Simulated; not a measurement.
# B3LYP/6-31G(d) (Cartesian functions) run of CH5FOSi (SMILES C[SiH](O)F)

What is the energy change on altering one bond length of CH5FOSi at B3LYP/6-31G* (Cartesian functions)? 

The results are computed with an electronic-structure code.

127 further runs of the same task are left out: 127 set aside as unsound or not needed.

## Step 1: Starting point

CH5FOSi: 9 atoms, total charge 0, spin state singlet. SMILES: `C[SiH](O)F`. The shape is that of a PBE0-D4/def2-TZVP optimisation. This is one conformer, not always the lowest.

Bond lengths: C1–Si2 1.851 Å, Si2–O3 1.634 Å, Si2–F4 1.601 Å, C1–H5 1.093 Å, C1–H6 1.093 Å, C1–H7 1.093 Å, Si2–H8 1.477 Å, O3–H9 0.958 Å. Some angles: C1–Si2–O3 113.2°, C1–Si2–F4 107.2°, O3–Si2–F4 109.7°, C1–Si2–H8 113.7°, O3–Si2–H8 105.4°, F4–Si2–H8 107.6°, Si2–C1–H5 110.5°, Si2–C1–H6 110.6°, Si2–C1–H7 111.4°, Si2–O3–H9 119.0°.

## Step 2: A single-point energy at B3LYP/6-31G(d) (Cartesian functions)

The input, in.yaml:

```yaml
crystal:
  periodic: [false, false, false]
  atoms:
    - {symbol: C, position_ang: [-1.059200, 0.382700, 0.202100]}
    - {symbol: Si, position_ang: [0.598700, -0.059400, -0.491700]}
    - {symbol: O, position_ang: [1.699800, -0.426000, 0.658800]}
    - {symbol: F, position_ang: [0.386100, -1.319200, -1.457200]}
    - {symbol: H, position_ang: [-1.759300, 0.624200, -0.601500]}
    - {symbol: H, position_ang: [-0.982100, 1.251700, 0.860100]}
    - {symbol: H, position_ang: [-1.484000, -0.445000, 0.776700]}
    - {symbol: H, position_ang: [1.214000, 1.018000, -1.292600]}
    - {symbol: H, position_ang: [1.474600, -1.073100, 1.328200]}
basis:
  gaussian:
    orbitals: "6-31G*"
magnetization:
  spin_polarized: false
  initial_magnetization: 0
hamiltonian:
  xc: {name: B3LYP}
accuracy: high
output: {orbitals: {seedname: orbitals}}
```

On the command line:

```sh
dft run in.yaml --threads 1 --pin off --max-ram 3480MiB --events-out events.jsonl --progress --plain --runs-dir runs
```

The log of the run:

```text
Warning: RAYON_NUM_THREADS=1 ignored (pool sized by the plan → 1); use --threads N
Functional definition: B3LYP
  name "B3LYP"
  parameter a0 = 0.2
  parameter ax = 0.72
  parameter ac = 0.81
  exchange = (1 - a0 - ax)*slater_x + ax*b88_x + a0*exact_x
  correlation = (1 - ac)*vwn_rpa_c + ac*lyp_c
1652 factors; integrals over basis functions are off by at most 4.0e-9 eV
mean field evaluation 1: about -13754.7416 eV, gradient 6.8e1 eV
mean field evaluation 2: about -13747.2458 eV, gradient 9.3e1 eV
mean field evaluation 4: about -13763.0129 eV, gradient 2.8e0 eV
mean field evaluation 8: about -13763.1577 eV, gradient 2.5e-1 eV
mean field evaluation 16: about -13763.1578 eV, gradient 8.7e-6 eV
mean field -13763.15784501 eV, -505.7867218006 hartree, gradient 5.0e-8 eV, S^2 0.000000; 0 other end points of the search recorded, 0 dependent functions left out
reference -13763.15788210 eV, -505.7867231637 hartree; 21, 21 occupied and 53, 53 virtual orbitals, 1652 factors
Total energy: -13763.15788210 eV, -505.7867231637 hartree
```

Run time: 6.6 s. Hardware: 1 thread of Arm Neoverse V1, shared host; peak memory 0.22 GiB.

## Step 3: The distorted shape at the same level

The input, input.yaml:

```yaml
crystal:
  periodic: [false, false, false]
  atoms:
    - {symbol: C, position_ang: [-1.389528, 0.492679, -0.143048]}
    - {symbol: Si, position_ang: [0.268372, 0.050579, -0.836848]}
    - {symbol: O, position_ang: [1.699800, -0.426000, 0.658800]}
    - {symbol: F, position_ang: [0.055772, -1.209221, -1.802348]}
    - {symbol: H, position_ang: [-2.089628, 0.734179, -0.946648]}
    - {symbol: H, position_ang: [-1.312428, 1.361679, 0.514952]}
    - {symbol: H, position_ang: [-1.814328, -0.335021, 0.431552]}
    - {symbol: H, position_ang: [0.883672, 1.127979, -1.637748]}
    - {symbol: H, position_ang: [1.474600, -1.073100, 1.328200]}
basis:
  gaussian:
    orbitals: "6-31G*"
hamiltonian:
  xc: {name: B3LYP}
accuracy: high
output: {orbitals: {seedname: orbitals}}
```

On the command line:

```sh
dft run input.yaml --threads 1 --pin off --max-ram 3480MiB --events-out events.jsonl --progress --plain --runs-dir runs
```

The log of the run:

```text
Warning: RAYON_NUM_THREADS=1 ignored (pool sized by the plan → 1); use --threads N
[... 7 set-up lines as earlier in the session ...]
1629 factors; integrals over basis functions are off by at most 3.4e-9 eV
mean field evaluation 1: about -13751.8746 eV, gradient 7.1e1 eV
mean field evaluation 2: about -13718.5602 eV, gradient 1.4e2 eV
mean field evaluation 4: about -13761.2561 eV, gradient 6.9e0 eV
mean field evaluation 8: about -13761.4644 eV, gradient 1.1e0 eV
mean field evaluation 16: about -13761.4673 eV, gradient 3.5e-5 eV
mean field -13761.46731334 eV, -505.7245959076 hartree, gradient 3.8e-8 eV, S^2 0.000000; 0 other end points of the search recorded, 0 dependent functions left out
reference -13761.46735130 eV, -505.7245973025 hartree; 21, 21 occupied and 53, 53 virtual orbitals, 1629 factors
Total energy: -13761.46735130 eV, -505.7245973025 hartree
```

It took 6.6 s on 1 thread of Arm Neoverse V1, shared host; peak memory 0.22 GiB.

## Step 4: What came out

Level: B3LYP/6-31G* (Cartesian functions).

| quantity | value |
| --- | --- |
| first shape: total energy | -505.78672 Eh |
| first shape: HOMO energy | -8.41 eV |
| first shape: LUMO energy | 1.16 eV |
| first shape: HOMO–LUMO gap | 9.57 eV |
| distorted shape: total energy | -505.72460 Eh |
| distorted shape: HOMO energy | -7.17 eV |
| distorted shape: LUMO energy | -0.25 eV |
| distorted shape: HOMO–LUMO gap | 6.92 eV |
| energy change with the Si2–O3 bond stretched from 1.634 to 2.124 Å | 1.691 eV |

**Reading.** With the Si2–O3 bond stretched from 1.634 to 2.124 Å the energy rises by 1.69 eV (163 kJ/mol). The first shape isn't relaxed at this level, so the change isn't measured from a minimum.
